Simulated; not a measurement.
# Ge: structure types compared, part 4 of 4

Which of 2 starting structures gives the lowest energy for Ge? Each is relaxed alike.

DFT PBE, scalar-relativistic, plane waves, PAW.

## (8) Relaxing cell and atoms (candidate B)

input.yaml reads:

```yaml
crystal:
  lattice:
    - [4.8662506771, 0.0, 0.0]
    - [-2.4331253386, 4.2142967076, 0.0]
    - [0.0, 0.0, 2.8280775563]
  atoms:
    - { symbol: Ge, position: [0.0, 0.0, 0.0] }
    - { symbol: Ge, position: [0.3333333333, 0.6666666667, 0.5] }
    - { symbol: Ge, position: [0.6666666667, 0.3333333333, 0.5] }
basis:
  ecutwfc: 420
kpoints:
  mp_grid: { grid: [12, 12, 16] }
hamiltonian:
  xc: pbe
scf:
  occupations: { method: gaussian, width: 0.1 }
output:
  forces: true
  stress: true
  eigenvalues: true
relax:
  adjacent_minimum: "off"
  f_tol: 0.01
  max_steps: 80
  cell: { stress_tol: 0.05 }
```

The program printed:

```text
Warning: RAYON_NUM_THREADS=1 ignored (pool sized by the plan → 1); use --threads N
Engine: dft, aarch64-unknown-linux-gnu
Pseudopotentials: kind: paw
Pseudopotential: Ge, paw, valence charge 14, recommended cutoff 420 eV (normal), Ge.paw
Functional definition: PBE
  parameter kappa = 0.804
  parameter beta = 0.06672455060314922
  exchange = pbe_x(kappa = kappa, mu = beta*pi^2/3)
  correlation = pbe_c(beta = beta)
Crystal: 3 atoms, lattice volume = 57.998 Å³
Basis set: ecut = 420 eV, 1143 PW (Γ), exchange–correlation on 72×72×40 points (8 copies of the dense FFT grid, shifted against one another)
Bands: 26, of which v1, the nominal top of the filled ones, is band 21 counted from 1 (20 counted from 0)
Symmetry: 24 space group operations
Space group: P6/mmm (ITA 191), of the structure as read, at distance tolerance 3.9e-5 Å
k-points: 171 of 2304
Non-local potential: Ge, projectors of the file, l = 0: 2, l = 1: 2, l = 2: 3, l = 3: 1
PAW form: soft (Blöchl's): semilocal exchange-correlation on the pseudo side does not see the compensation charge
PAW one-centre angular grid: Ge, 590 points (default); XC on 64 Gauss nodes
Initial density: superposition of atomic densities (neutral atoms: chi_scale 0, normalization atom), corrected by the library's trained network
Initial wavefunctions: pseudopotential atomic-orbital guess
Functional: x = pbe(κ = 0.804, μ = 0.2195149727645171), c = pbe(β = 0.06672455060314922)
SCF iter   1: F=—  HF=-12883.966425 eV  |F-HF|=—  |Δ(HF+E_count)|=         —  Δρ=1.38e-3  dr2=1.84e-3  ethr=1.77e-3  ⟨swp⟩=5.4  Hψ=16441  notcnv=0
preconditioner: auto → Kerker (q_TF=auto, 2.585 Å⁻¹)  [metal: Δε(μ)=0.005 eV  Ē_g=22.501 eV  σ=0.100 eV  W_gap=0.03  n_scr=14 (ndim 8)  ℏωp=31.6 eV  f_vac=0.000  D(μ)=1.76/eV (n_scr^D=8)]
SCF iter   2: F=—  HF=-12883.965525 eV  |F-HF|=—  |Δ(HF+E_count)|=   9.00e-4  Δρ=8.40e-4  dr2=6.90e-4  ethr=4.37e-6  ⟨swp⟩=2.2  Hψ=7843  notcnv=0
SCF iter   3: F=—  HF=-12883.965540 eV  |F-HF|=—  |Δ(HF+E_count)|=   1.52e-5  Δρ=3.74e-4  dr2=7.36e-5  ethr=1.64e-6  ⟨swp⟩=2.0  Hψ=7953  notcnv=0
SCF iter   4: F=—  HF=-12883.965469 eV  |F-HF|=—  |Δ(HF+E_count)|=   7.10e-5  Δρ=1.25e-4  dr2=8.41e-6  ethr=1.75e-7  ⟨swp⟩=2.0  Hψ=7941  notcnv=0
SCF iter   5: F=—  HF=-12883.965511 eV  |F-HF|=—  |Δ(HF+E_count)|=   4.20e-5  Δρ=5.07e-5  dr2=1.16e-6  ethr=2.00e-8  ⟨swp⟩=2.0  Hψ=7939  notcnv=0
SCF iter   6: F=—  HF=-12883.965511 eV  |F-HF|=—  |Δ(HF+E_count)|=   6.25e-7  Δρ=1.54e-5  dr2=1.29e-7  ethr=2.76e-9  ⟨swp⟩=2.0  Hψ=7949  notcnv=0
SCF iter   7: F=-12883.965510 eV  HF=-12883.965510 eV  |F-HF|=3.16e-8  |Δ(HF+E_count)|=   1.18e-7  Δρ=8.77e-6  dr2=2.06e-8  ethr=2.38e-10  ⟨swp⟩=5.5  Hψ=16292  notcnv=0
SCF 1 converged in 7 iterations: F = -12883.965510 eV  dr2 = 2.06e-8
relax step   1: F+E_penalty+E_count = -12883.96551040 eV  Δ(F+E_penalty+E_count) = +0.000e0 eV  max|allowed force component| = 2.313e-17 eV/Å  Δτ_max = 0.0000 Å  P = +0.102 GPa  Ω = 57.998 Å³  (7 SCF iters, dr2 threshold 1.00e-7 eV, accepted)
Crystal: 3 atoms, lattice volume = 58.141 Å³
Initial density: handed on by an earlier stage of this run
Initial wavefunctions: those handed on with the density
iter 1 solved again at ethr=1.99e-8 eV; its pass at ethr=3.10e-3 eV (dr2=8.37e-6 eV) is discarded
SCF iter   1: F=—  HF=-12883.965711 eV  |F-HF|=—  |Δ(HF+E_count)|=         —  Δρ=1.31e-4  dr2=1.21e-5  ethr=1.99e-8  ⟨swp⟩=2.2  Hψ=21176  notcnv=0
preconditioner: auto → Kerker (q_TF=auto, 2.584 Å⁻¹)  [metal: Δε(μ)=0.005 eV  Ē_g=22.500 eV  σ=0.100 eV  W_gap=0.03  n_scr=14 (ndim 8)  ℏωp=31.6 eV  f_vac=0.000  D(μ)=1.72/eV (n_scr^D=8)]
SCF iter   2: F=—  HF=-12883.965752 eV  |F-HF|=—  |Δ(HF+E_count)|=   4.10e-5  Δρ=8.54e-5  dr2=5.26e-6  ethr=1.99e-8  ⟨swp⟩=1.0  Hψ=4446  notcnv=0
SCF iter   3: F=-12883.965750 eV  HF=-12883.965750 eV  |F-HF|=6.68e-8  |Δ(HF+E_count)|=   1.51e-6  Δρ=1.00e-5  dr2=4.30e-8  ethr=2.88e-10  ⟨swp⟩=3.1  Hψ=16639  notcnv=0
SCF 2 converged in 3 iterations: F = -12883.965750 eV  dr2 = 4.30e-8
relax step   2: F+E_penalty+E_count = -12883.96574994 eV  Δ(F+E_penalty+E_count) = -2.395e-4 eV  max|allowed force component| = 1.079e-17 eV/Å  Δτ_max = 0.0000 Å  P = -0.046 GPa  Ω = 58.141 Å³  energy of the carried Pulay correction = -2.791e-5 eV  (3 SCF iters, dr2 threshold 1.21e-7 eV, accepted)
Crystal: 3 atoms, lattice volume = 58.110 Å³
iter 1 solved again at ethr=5.20e-7 eV; its pass at ethr=3.10e-3 eV (dr2=2.19e-4 eV) is discarded
SCF iter   1: F=—  HF=-12883.965819 eV  |F-HF|=—  |Δ(HF+E_count)|=         —  Δρ=4.80e-4  dr2=1.72e-4  ethr=5.20e-7  ⟨swp⟩=2.0  Hψ=21807  notcnv=0
preconditioner: auto → Kerker (q_TF=auto, 2.585 Å⁻¹)  [metal: Δε(μ)=0.007 eV  Ē_g=22.507 eV  σ=0.100 eV  W_gap=0.04  n_scr=14 (ndim 8)  ℏωp=31.6 eV  f_vac=0.000  D(μ)=1.56/eV (n_scr^D=6)]
SCF iter   2: F=—  HF=-12883.965789 eV  |F-HF|=—  |Δ(HF+E_count)|=   2.98e-5  Δρ=3.18e-4  dr2=7.58e-5  ethr=4.09e-7  ⟨swp⟩=1.0  Hψ=4446  notcnv=0
SCF iter   3: F=—  HF=-12883.965805 eV  |F-HF|=—  |Δ(HF+E_count)|=   1.59e-5  Δρ=4.41e-5  dr2=6.75e-7  ethr=1.80e-7  ⟨swp⟩=2.0  Hψ=5471  notcnv=0
SCF iter   4: F=—  HF=-12883.965804 eV  |F-HF|=—  |Δ(HF+E_count)|=   7.47e-7  Δρ=1.80e-5  dr2=1.45e-7  ethr=3.24e-10  ⟨swp⟩=5.0  Hψ=19502  notcnv=0
SCF iter   5: F=-12883.965804 eV  HF=-12883.965804 eV  |F-HF|=8.48e-10  |Δ(HF+E_count)|=   9.33e-8  Δρ=4.70e-6  dr2=8.93e-9  ethr=3.24e-10  ⟨swp⟩=4.0  Hψ=13404  notcnv=0
SCF 3 converged in 5 iterations: F = -12883.965804 eV  dr2 = 8.93e-9
relax step   3: F+E_penalty+E_count = -12883.96580429 eV  Δ(F+E_penalty+E_count) = -5.435e-5 eV  max|allowed force component| = 6.630e-17 eV/Å  Δτ_max = 0.0000 Å  P = +0.040 GPa  Ω = 58.110 Å³  energy of the carried Pulay correction = -2.000e-5 eV  (5 SCF iters, dr2 threshold 1.36e-7 eV, accepted)
Crystal: 3 atoms, lattice volume = 58.122 Å³
iter 1 solved again at ethr=8.17e-8 eV; its pass at ethr=3.10e-3 eV (dr2=3.43e-5 eV) is discarded
SCF iter   1: F=—  HF=-12883.965956 eV  |F-HF|=—  |Δ(HF+E_count)|=         —  Δρ=2.57e-4  dr2=4.96e-5  ethr=8.17e-8  ⟨swp⟩=2.1  Hψ=21171  notcnv=0
preconditioner: auto → Kerker (q_TF=auto, 2.585 Å⁻¹)  [metal: Δε(μ)=0.010 eV  Ē_g=22.501 eV  σ=0.100 eV  W_gap=0.06  n_scr=14 (ndim 8)  ℏωp=31.6 eV  f_vac=0.000  D(μ)=1.64/eV (n_scr^D=8)]
SCF iter   2: F=—  HF=-12883.965989 eV  |F-HF|=—  |Δ(HF+E_count)|=   3.29e-5  Δρ=1.69e-4  dr2=2.15e-5  ethr=8.17e-8  ⟨swp⟩=1.0  Hψ=4446  notcnv=0
SCF iter   3: F=—  HF=-12883.965982 eV  |F-HF|=—  |Δ(HF+E_count)|=   6.79e-6  Δρ=2.15e-5  dr2=1.88e-7  ethr=5.12e-8  ⟨swp⟩=2.0  Hψ=5470  notcnv=0
SCF iter   4: F=-12883.965982 eV  HF=-12883.965982 eV  |F-HF|=5.18e-9  |Δ(HF+E_count)|=   1.34e-7  Δρ=9.40e-6  dr2=4.55e-8  ethr=3.74e-10  ⟨swp⟩=5.0  Hψ=17083  notcnv=0
SCF 4 converged in 4 iterations: F = -12883.965982 eV  dr2 = 4.55e-8
relax step   4: F+E_penalty+E_count = -12883.96598200 eV  Δ(F+E_penalty+E_count) = -1.777e-4 eV  max|allowed force component| = 3.238e-17 eV/Å  Δτ_max = 0.0000 Å  P = -0.005 GPa  Ω = 58.122 Å³  energy of the carried Pulay correction = -2.330e-5 eV  (4 SCF iters, dr2 threshold 1.57e-7 eV, accepted)
Initial wavefunctions: pseudopotential atomic-orbital guess (no wavefunctions were taken with the density)
iter 1 solved again at ethr=1.60e-8 eV; its pass at ethr=3.10e-3 eV (dr2=6.72e-6 eV) is discarded
SCF iter   1: F=—  HF=-12883.965969 eV  |F-HF|=—  |Δ(HF+E_count)|=         —  Δρ=9.59e-6  dr2=4.56e-8  ethr=1.60e-8  ⟨swp⟩=3.0  Hψ=27253  notcnv=0
preconditioner: auto → Kerker (q_TF=auto, 2.585 Å⁻¹)  [metal: Δε(μ)=0.010 eV  Ē_g=22.500 eV  σ=0.100 eV  W_gap=0.06  n_scr=14 (ndim 8)  ℏωp=31.6 eV  f_vac=0.000  D(μ)=1.64/eV (n_scr^D=8)]
SCF iter   2: F=—  HF=-12883.966010 eV  |F-HF|=—  |Δ(HF+E_count)|=   4.04e-5  Δρ=6.48e-6  dr2=1.87e-8  ethr=1.09e-10  ⟨swp⟩=2.0  Hψ=7557  notcnv=0
SCF iter   3: F=—  HF=-12883.966010 eV  |F-HF|=—  |Δ(HF+E_count)|=   9.68e-9  Δρ=2.76e-6  dr2=4.17e-9  ethr=4.46e-11  ⟨swp⟩=2.7  Hψ=7166  notcnv=0
SCF iter   4: F=—  HF=-12883.966010 eV  |F-HF|=—  |Δ(HF+E_count)|=  6.68e-10  Δρ=5.26e-7  dr2=1.54e-10  ethr=9.93e-12  ⟨swp⟩=2.0  Hψ=7075  notcnv=0
SCF iter   5: F=-12883.966010 eV  HF=-12883.966010 eV  |F-HF|=2.18e-11  |Δ(HF+E_count)|=  6.00e-11  Δρ=1.59e-7  dr2=1.48e-11  ethr=1.00e-12  ⟨swp⟩=5.1  Hψ=17115  notcnv=0
SCF 5 converged in 5 iterations: F = -12883.966010 eV  dr2 = 1.48e-11
relax step   5: F+E_penalty+E_count = -12883.96600958 eV  Δ(F+E_penalty+E_count) = -2.757e-5 eV  max|allowed force component| = 5.243e-17 eV/Å  Δτ_max = 0.0000 Å  P = -0.006 GPa  Ω = 58.122 Å³  stress off target by 4.14e-2 GPa  SCF on the basis re-selected at this cell (its energy is not comparable with the rows above)  (5 SCF iters)
basis re-selected at this cell: Δ(F+E_penalty+E_count) = -2.757e-5 eV, ΔP = -0.000 GPa vs the last step (what re-selecting the basis moved, of the pressure what is left beyond the Pulay correction that the steps carried, after the strain that the cell walked since its last selection, with what the two solves' SCF thresholds leave and, on support functions, any second-order correction that the steps lacked; it is no measure of the basis error at this ecutwfc). This SCF's stress stands 4.14e-2 GPa from its target on what of the cell is left free (relax.cell.stress_tol is 5.00e-2 GPa) and its largest allowed force component is 5.24e-17 eV/Å (relax.f_tol is 1.00e-2 eV/Å): within both
SCF converged after 5 iterations
Free energy (F): -12883.966010 eV
Harris-Foulkes:  -12883.966010 eV  (|F-HF|=2.18e-11)
Internal energy: -12883.957795 eV  (E = F + TS)
E sigma→0 (E₀):  -12883.961902 eV
Entropy (-TS):   -0.008215 eV (-2.738 meV/atom)
Fermi energy:    10.731236 eV
--- Per-component energies (eV) ---
  E_band       = -354.815533
  E_kinetic    = 329.798356
  E_local      = -6459.545975  (includes V_loc(G=0)·N_el)
  E_nonlocal   = 1245.111230
  E_hartree    = 2820.616471
  E_xc         = -226.414796
  E_vxc        = -193.037375  (∫ρ·V_xc dr)
  E_paw        = -6048.534876  (= ΣΔE_a)
  E_vpaw       = -918.375671  (= ΣTr[D̂ρ^β])
  E_aug_tail   = 0.000897  (compensation charges beyond the density's cutoff)
  E_ewald      = -4544.989102
  E_smearing   = -0.008215  (= −TS)
  E_closure    = -0.000000  (closes the sum)
  Σ components = -12883.966010   (vs F -12883.966010, Δ=0.00e0)
--- Forces (eV/Å), atoms counted from 1 ---
  atom   1  Ge     0.00000000     0.00000000     0.00000000
  atom   2  Ge    -0.00000000     0.00000000     0.00000000
  atom   3  Ge     0.00000000    -0.00000000     0.00000000
  max |Σ_I F_I| component: 2.31e-17 eV/Å
--- Stress (GPa, compression-positive) ---
        0.012373       0.000000      -0.000000
        0.000000       0.012373      -0.000000
       -0.000000      -0.000000      -0.041417
  P = ⅓ Tr σ = -0.0056 GPa (-0.056 kbar)
--- Band table (eV; the first three rows and the last of 171) ---
  k-point 0: bands = ["-14.2142", "-14.1586", "-14.1586", "-14.1100", "-14.1100", "-14.0119", "-13.9555", "-13.9376", "-13.9376", "-13.8945", "-13.8945", "-13.8886", "-13.8886", "-13.8573", "-13.8573", "-2.2591", "3.9261", "4.2163", "7.5170", "7.5170", "7.6163", "7.6163", "15.5923", "19.1311", "19.1311", "19.4053"]
  k-point 1: bands = ["-14.2085", "-14.1586", "-14.1586", "-14.1124", "-14.1124", "-14.0064", "-13.9495", "-13.9374", "-13.9374", "-13.8939", "-13.8939", "-13.8906", "-13.8906", "-13.8591", "-13.8591", "-2.1861", "3.9872", "4.2857", "7.5854", "7.5854", "7.6919", "7.6919", "14.5580", "19.0916", "19.0916", "19.7221"]
  k-point 2: bands = ["-14.1920", "-14.1585", "-14.1585", "-14.1191", "-14.1191", "-13.9908", "-13.9369", "-13.9369", "-13.9326", "-13.8963", "-13.8963", "-13.8926", "-13.8926", "-13.8644", "-13.8644", "-1.9671", "4.1672", "4.4943", "7.7886", "7.7886", "7.9181", "7.9181", "12.7508", "18.2013", "18.3560", "18.9013"]
  k-point 170: bands = ["-14.1662", "-14.1662", "-14.1524", "-14.1524", "-14.0673", "-13.9705", "-13.9498", "-13.9275", "-13.9275", "-13.9228", "-13.9228", "-13.9020", "-13.8469", "-13.8174", "-13.8174", "4.0739", "4.0739", "4.4302", "5.9083", "6.7315", "6.7315", "12.2316", "13.6637", "13.6637", "13.7181", "13.7181"]
--- Relaxed structure (4 steps of the walk, 4 accepted, 1 SCFs on fresh bases) ---
  F+E_penalty+E_count = -12883.96600958 eV   max|allowed force component| = 5.243e-17 eV/Å   (the final SCF, on the basis selected at the relaxed cell)
  cell:  # Å, volume = 58.1216 Å³
    - [4.883422524611888, 2.8969426790388578e-11, -5.64947530167615e-34]
    - [-2.441711262331032, 4.229167963712548, -3.116263434673899e-34]
    - [-3.2832575560732377e-34, -3.986812746660359e-34, 2.814219739740848]
  atoms:
    - { symbol: Ge, position: [-7.823357285753672e-36, -1.1678866749359135e-34, 2.0590230357872116e-84] }
    - { symbol: Ge, position: [0.3333333333333333, 0.6666666666666665, 0.5] }
    - { symbol: Ge, position: [0.6666666666666666, 0.33333333333333326, 0.5] }
```

It took 64 s on 1 thread of an Arm CPU, shared host; peak memory 0.54 GiB.

Step by step:

```
step  energy from step 1 (eV/cell)  largest force component (eV/Å)  pressure (GPa)  volume (Å³)
   1                        0.0000                          0.0000            0.10        58.00
   2                       -0.0002                          0.0000           -0.05        58.14
   3                       -0.0003                          0.0000            0.04        58.11
   4                       -0.0005                          0.0000           -0.01        58.12
   5                       -0.0005                          0.0000           -0.01        58.12
```

Step 1 is the start. Step 5 repeats the geometry before it on a plane-wave basis chosen anew for that cell, so its energy need not be comparable with the rows above.

|  | before | after | change |
| --- | --- | --- | --- |
| a (Å) | 4.866 | 4.883 | +0.4 % |
| b (Å) | 4.866 | 4.883 | +0.4 % |
| c (Å) | 2.828 | 2.814 | -0.5 % |
| volume (Å³/atom) | 19.33 | 19.37 | +0.2 % |
| shortest distance (Å) | 2.810 | 2.814 | +0.2 % |
| space group (0.01 Å) | P6/mmm | P6/mmm | same |

The run keeps the 24 symmetry operations of the start, so it could not have lowered the symmetry.

## (9) Ranking

What follows sums up all 4 parts.

Rows marked E are candidates relaxed earlier by the same steps.

```
candidate                                   start  space group at the end  atoms  volume (Å³/atom)  energy above the lowest (meV/atom)  gap on the mesh (eV)
       E2  grey arsenic (A7) type (R-3m, No. 166)                   Pm-3m      1             19.91                                 0.0                  0.00
        A            hcp type (P6_3/mmc, No. 194)                P6_3/mmc      2             19.35                                81.1                  0.00
        B            omega type (P6/mmm, No. 191)                  P6/mmm      3             19.37                                82.3                  0.00
       E1      alpha-mercury type (R-3m, No. 166)                    R-3m      1             19.59                                84.6                  0.00
```

E2 (Pm-3m) is lowest, 81 meV/atom under A. Other structures, not tried here, may lie lower.
